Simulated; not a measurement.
# EuBe2: a trial structure relaxed, part 3 of 3

Where does this trial cell of EuBe2 go when cell and atoms are let free?

DFT PBE, scalar-relativistic, plane waves, PAW.

**5. Variant: xc_grid 1**

Contents of input.yaml:

```yaml
crystal:
  lattice:
    - [0.0, 3.2403018161, 3.2403018161]
    - [3.2403018161, 0.0, 3.2403018161]
    - [3.2403018161, 3.2403018161, 0.0]
  atoms:
    - { symbol: Eu, position: [0.0, 0.0, 0.0], spin: 7.26 }
    - { symbol: Be, position: [0.25, 0.25, 0.25], spin: 0.15 }
    - { symbol: Be, position: [0.75, 0.75, 0.75], spin: 0.15 }
basis:
  ecutwfc: 420
  xc_grid: 1
kpoints:
  mp_grid: { grid: [12, 12, 12] }
hamiltonian:
  xc: pbe
scf:
  occupations: { method: gaussian, width: 0.1 }
output:
  forces: true
  eigenvalues: true
  stress: true
magnetization:
  spin_polarized: true
```

Command:

```console
$ dft run input.yaml --threads 1 --pin off --max-ram 2048MiB --backend cpu --events-out ev --progress --plain --runs-dir out
```

Output:

```text
Warning: where an SCF of this run starts from atoms to list the orders of its open shells, Eu (site 0, from 0) starts with 6.32 μB on its 4f shell and 0.68 μB on its 5d shell, in the place of the 7.26 μB that the deck gives it: its open shells can hold no more by Hund's first rule. To start from spheres of the given moment, type scf.initial_density.shell_occupations: []
Warning: RAYON_NUM_THREADS=1 ignored (pool sized by the plan → 1); use --threads N
Engine: dft, aarch64-unknown-linux-gnu
Pseudopotentials: kind: paw
Pseudopotential: Eu, paw, valence charge 17, recommended cutoff 420 eV (normal), Eu.paw
Pseudopotential: Be, paw, valence charge 2, recommended cutoff 420 eV (normal), Be.paw
Functional definition: PBE
  parameter kappa = 0.804
  parameter beta = 0.06672455060314922
  exchange = pbe_x(kappa = kappa, mu = beta*pi^2/3)
  correlation = pbe_c(beta = beta)
Crystal: 3 atoms, lattice volume = 68.043 Å³
Basis set: ecut = 420 eV, 1363 PW (Γ)
Bands: 19, of which v1, the nominal top of the filled ones, is band 11 counted from 1 (10 counted from 0)
Symmetry: 48 space group operations
Space group: Fm-3m (ITA 225), of the structure as read, at distance tolerance 4.1e-5 Å
Magnetic group: BNS 225.116 (UNI 1618), of the structure as read, at distance tolerance 4.1e-5 Å
k-points: 72 of 1728
Non-local potential: Eu, projectors of the file, l = 0: 3, l = 1: 2, l = 2: 2, l = 3: 3
Non-local potential: Be, projectors of the file, l = 0: 2, l = 1: 2, l = 2: 1
PAW form: soft (Blöchl's): semilocal exchange-correlation on the pseudo side does not see the compensation charge
PAW one-centre angular grid: Eu, 590 points (default); XC on 64 Gauss nodes
PAW one-centre angular grid: Be, 110 points (default); XC on 64 Gauss nodes
Initial density: superposition of atomic densities (chi_scale 0.1, normalization cell)
Starting moments: Σ|m| = 7.56 μB on 3 of 3 sites
Initial wavefunctions: pseudopotential atomic-orbital guess
Functional: x = pbe(κ = 0.804, μ = 0.2195149727645171), c = pbe(β = 0.06672455060314922)
iter 1 solved again at ethr=5.58e-4 eV; its pass at ethr=3.10e-3 eV (dr2=1.17e-1 eV) is discarded
SCF iter   1: F=—  HF=-8947.960544 eV  |F-HF|=—  |Δ(HF+E_count)|=         —  Δρ=2.26e-2 (↑2.26e-2 ↓1.60e-2)  dr2=1.18e-1  dr2_m=2.17e-1  M=7.265 μB ∫|m|=7.265 μB  β_m=0.30  ethr=5.58e-4  ⟨swp⟩=1.0  Hψ=17948  notcnv=0
Mixer restart at iter 1: flushing history
preconditioner: auto → Kerker (q_TF=auto, 2.243 Å⁻¹)  [metal: Δε(μ)=0.004 eV  Ē_g=4.311 eV  σ=0.100 eV  W_gap=0.02  n_scr=14 (ndim 8)  ℏωp=16.2 eV  f_vac=0.000  D(μ)=4.78/eV (n_scr^D=58)]
spin=Collinear: Kerker preconditioning applied to the charge; magnetization (m = ρ↑ − ρ↓) channel mixes plain (no charge-response kernel on spin).
SCF iter   2: F=—  HF=-8948.126868 eV  |F-HF|=—  |Δ(HF+E_count)|=   1.66e-1  Δρ=1.45e-2 (↑1.45e-2 ↓1.14e-2)  dr2=5.73e-2  dr2_m=9.58e-2  M=7.260 μB ∫|m|=7.260 μB  β_m=0.51  ethr=5.58e-4  ⟨swp⟩=2.8  Hψ=4915  notcnv=0
SCF iter   3: F=—  HF=-8948.328518 eV  |F-HF|=—  |Δ(HF+E_count)|=   2.02e-1  Δρ=8.31e-3 (↑8.31e-3 ↓3.10e-3)  dr2=4.01e-2  dr2_m=1.75e-2  M=7.295 μB ∫|m|=7.295 μB  β_m=0.57  ethr=2.73e-4  ⟨swp⟩=2.2  Hψ=5649  notcnv=0  defer=11
SCF iter   4: F=—  HF=-8948.394640 eV  |F-HF|=—  |Δ(HF+E_count)|=   6.61e-2  Δρ=4.25e-3 (↑4.25e-3 ↓1.14e-3)  dr2=2.19e-2  dr2_m=2.24e-3  M=7.325 μB ∫|m|=7.325 μB  β_m=0.79  ethr=1.91e-4  ⟨swp⟩=2.6  Hψ=5275  notcnv=0  defer=18
SCF iter   5: F=—  HF=-8948.424097 eV  |F-HF|=—  |Δ(HF+E_count)|=   2.95e-2  Δρ=5.07e-4 (↑5.07e-4 ↓4.32e-4)  dr2=8.73e-4  dr2_m=2.92e-5  M=7.384 μB ∫|m|=7.385 μB  β_m=0.89  ethr=1.04e-4  ⟨swp⟩=2.9  Hψ=6603  notcnv=0  defer=22
SCF iter   6: F=—  HF=-8948.424335 eV  |F-HF|=—  |Δ(HF+E_count)|=   2.38e-4  Δρ=1.70e-4 (↑1.70e-4 ↓1.65e-4)  dr2=1.62e-4  dr2_m=2.16e-6  M=7.384 μB ∫|m|=7.385 μB  β_m=0.95  ethr=4.16e-6  ⟨swp⟩=2.1  Hψ=3758  notcnv=0  defer=23
SCF iter   7: F=—  HF=-8948.424331 eV  |F-HF|=—  |Δ(HF+E_count)|=   4.52e-6  Δρ=5.42e-5 (↑5.42e-5 ↓4.45e-5)  dr2=1.46e-5  dr2_m=1.27e-7  M=7.387 μB ∫|m|=7.388 μB  β_m=0.97  ethr=7.73e-7  ⟨swp⟩=2.6  Hψ=4184  notcnv=0  defer=23
SCF iter   8: F=—  HF=-8948.424327 eV  |F-HF|=—  |Δ(HF+E_count)|=   4.26e-6  Δρ=9.00e-5 (↑9.00e-5 ↓1.48e-5)  dr2=5.76e-6  dr2_m=1.32e-6  M=7.389 μB ∫|m|=7.389 μB  β_m=0.99  ethr=6.94e-8  ⟨swp⟩=2.0  Hψ=3999  notcnv=0  defer=23
SCF iter   9: F=—  HF=-8948.424334 eV  |F-HF|=—  |Δ(HF+E_count)|=   7.44e-6  Δρ=5.18e-6 (↑4.57e-6 ↓5.18e-6)  dr2=4.20e-8  dr2_m=4.96e-9  M=7.388 μB ∫|m|=7.389 μB  β_m=0.99  ethr=2.74e-8  ⟨swp⟩=2.0  Hψ=4278  notcnv=0  defer=23
iter 10 met the thresholds in force, and the SCF goes on: an eigenvalue changes by 0.75 meV, over its tolerance of 0.50 meV (output.eigenvalues, Limitations)
SCF iter  10: F=-8948.424334 eV  HF=-8948.424334 eV  |F-HF|=9.34e-9  |Δ(HF+E_count)|=   3.98e-8  Δρ=5.19e-6 (↑5.19e-6 ↓2.06e-6)  dr2=1.98e-8  dr2_m=4.75e-9  M=7.388 μB ∫|m|=7.389 μB  β_m=1.00  ethr=2.00e-10  ⟨swp⟩=4.2  Hψ=11356  notcnv=0
iter 11 met the thresholds in force, and the SCF goes on: an eigenvalue changes by 1.44 meV, over its tolerance of 0.50 meV (output.eigenvalues, Limitations)
SCF iter  11: F=-8948.424334 eV  HF=-8948.424334 eV  |F-HF|=5.81e-8  |Δ(HF+E_count)|=   1.17e-8  Δρ=9.43e-6 (↑9.43e-6 ↓2.77e-7)  dr2=5.91e-8  dr2_m=1.38e-8  M=7.388 μB ∫|m|=7.389 μB  β_m=1.00  ethr=9.42e-11  ⟨swp⟩=1.9  Hψ=7595  notcnv=0
Mixer restart at iter 11: flushing history
SCF iter  12: F=-8948.424334 eV  HF=-8948.424334 eV  |F-HF|=8.65e-9  |Δ(HF+E_count)|=   2.51e-9  Δρ=3.00e-6 (↑3.00e-6 ↓4.64e-7)  dr2=7.60e-9  dr2_m=1.26e-9  M=7.388 μB ∫|m|=7.388 μB  ethr=9.42e-11  ⟨swp⟩=1.9  Hψ=7431  notcnv=0
SCF 1 converged in 12 iterations: F = -8948.424334 eV  dr2 = 7.60e-9
SCF converged after 12 iterations
an eigenvalue changed by more than its tolerance at an iteration that met the thresholds in force, so the SCF went on 2 times, its first undamped step at iteration 11: the last check found none over its tolerance
Magnetization: 7.3881 μB (14.1941 up, 6.8059 down)
Absolute magnetization: 7.3890 μB (∫|ρ↑−ρ↓|, with the PAW one-centre terms)
Spin contamination: 0.0112 ħ² per cell (⟨S²⟩ above its minimum at these occupations)
Per-site moments (μB) at R_I (Å): [(6.613914616387779, 1.157550771576974), (0.1425765404534196, 1.157550771576974), (0.14257654045341964, 1.157550771576974)]
Free energy (F): -8948.424334 eV
Harris-Foulkes:  -8948.424334 eV  (|F-HF|=8.65e-9)
Internal energy: -8948.408833 eV  (E = F + TS)
E sigma→0 (E₀):  -8948.416584 eV
Entropy (-TS):   -0.015501 eV (-5.167 meV/atom)
Fermi energy:    6.224736 eV
--- Per-component energies (eV) ---
  E_band       = -74.183344
  E_kinetic    = 389.520828
  E_local      = -2421.244341  (includes V_loc(G=0)·N_el)
  E_nonlocal   = 468.657166
  E_hartree    = 972.200010
  E_xc         = -215.416588
  E_vxc        = -242.651730  (∫ρ·V_xc dr)
  E_paw        = -6498.447057  (= ΣΔE_a)
  E_vpaw       = -212.870571  (= ΣTr[D̂ρ^β])
  E_aug_tail   = -0.000001  (compensation charges beyond the density's cutoff)
  E_ewald      = -1643.678849
  E_smearing   = -0.015501  (= −TS)
  E_closure    = -0.000000  (closes the sum)
  Σ components = -8948.424334   (vs F -8948.424334, Δ=0.00e0)
--- Forces (eV/Å), atoms counted from 1 ---
  atom   1  Eu    -0.00000000    -0.00000000     0.00000000
  atom   2  Be    -0.00000000    -0.00000000    -0.00000000
  atom   3  Be     0.00000000    -0.00000000     0.00000000
  max |Σ_I F_I| component: 4.05e-18 eV/Å
--- Stress (GPa, compression-positive) ---
       -0.000490      -0.000000       0.000000
       -0.000000      -0.000490      -0.000000
        0.000000       0.000000      -0.000490
  P = ⅓ Tr σ = -0.0005 GPa (-0.005 kbar)
--- Band table (eV; the first three rows and the last of 144) ---
  k-point 0 ↑: bands = ["-34.7309", "-13.4376", "-13.4376", "-13.4376", "0.6529", "5.4249", "5.4249", "5.4249", "5.5246", "5.7869", "5.7869", "5.7869", "5.9459", "5.9459", "5.9459", "9.0408", "9.2646", "9.2646", "11.4098"]
  k-point 1 ↑: bands = ["-34.7306", "-13.4457", "-13.4389", "-13.4389", "0.7382", "5.2219", "5.4615", "5.4615", "5.6191", "5.7875", "5.7891", "5.7891", "5.9461", "5.9598", "5.9598", "9.0866", "9.0866", "9.2112", "11.3409"]
  k-point 2 ↑: bands = ["-34.7300", "-13.4677", "-13.4425", "-13.4425", "0.9858", "4.8971", "5.5535", "5.5535", "5.6757", "5.7902", "5.7948", "5.7948", "5.9465", "6.0037", "6.0037", "8.7643", "8.7643", "9.6102", "11.1034"]
  k-point 71 ↓: bands = ["-31.7114", "-11.2789", "-11.2789", "-11.2344", "4.5665", "4.5665", "5.3424", "5.5624", "8.4181", "8.4181", "9.8162", "10.1608", "10.4778", "10.5369", "10.5369", "10.5468", "10.6174", "10.6174", "11.2621"]
```

Run time: 39 s. Hardware: 1 thread of Arm Neoverse N1, shared host; peak memory 0.46 GiB.

```
    run     ending  energy change  pressure (GPa)  gap (eV)  abs. moment (μB)  force (eV/Å)  cycles  time
 step 4  converged              0             0.0      0.00              7.39          0.00       -  99 s
variant  converged  -0.1 meV/atom             0.0      0.00              7.39          0.00      12  39 s
```

Changing the numerical grids hardly moves the energy: -0.1 meV/atom.

**6. Summary of results**

What follows sums up all 3 parts. Changes of volume or cell count from the first structure of part 1.

```
                              quantity                                                                      value
symmetry at the end (tolerance 0.05 Å)                                                space group Fm-3m (No. 225)
                     conventional cell  a = 6.481 Å, b = 6.481 Å, c = 6.481 Å, α = 90.00°, β = 90.00°, γ = 90.00°
                                volume                                                              22.68 Å³/atom
              energy over the elements                                                              +1.19 eV/atom
                       gap on the mesh                                                               none (metal)
                          total moment                                                               7.39 μB/cell
```

In words: The space group Fm-3m (No. 225) is kept, and the volume per atom grows by 86.5 % from the first guess. With a positive formation energy it can't be a ground state. No finished test with a distortion of lower symmetry is shown, so the end may be a saddle point. The runs treat Eu without spin-orbit coupling. The open f shell has no Hubbard U here, which places its levels poorly. Other magnetic orders were not searched.
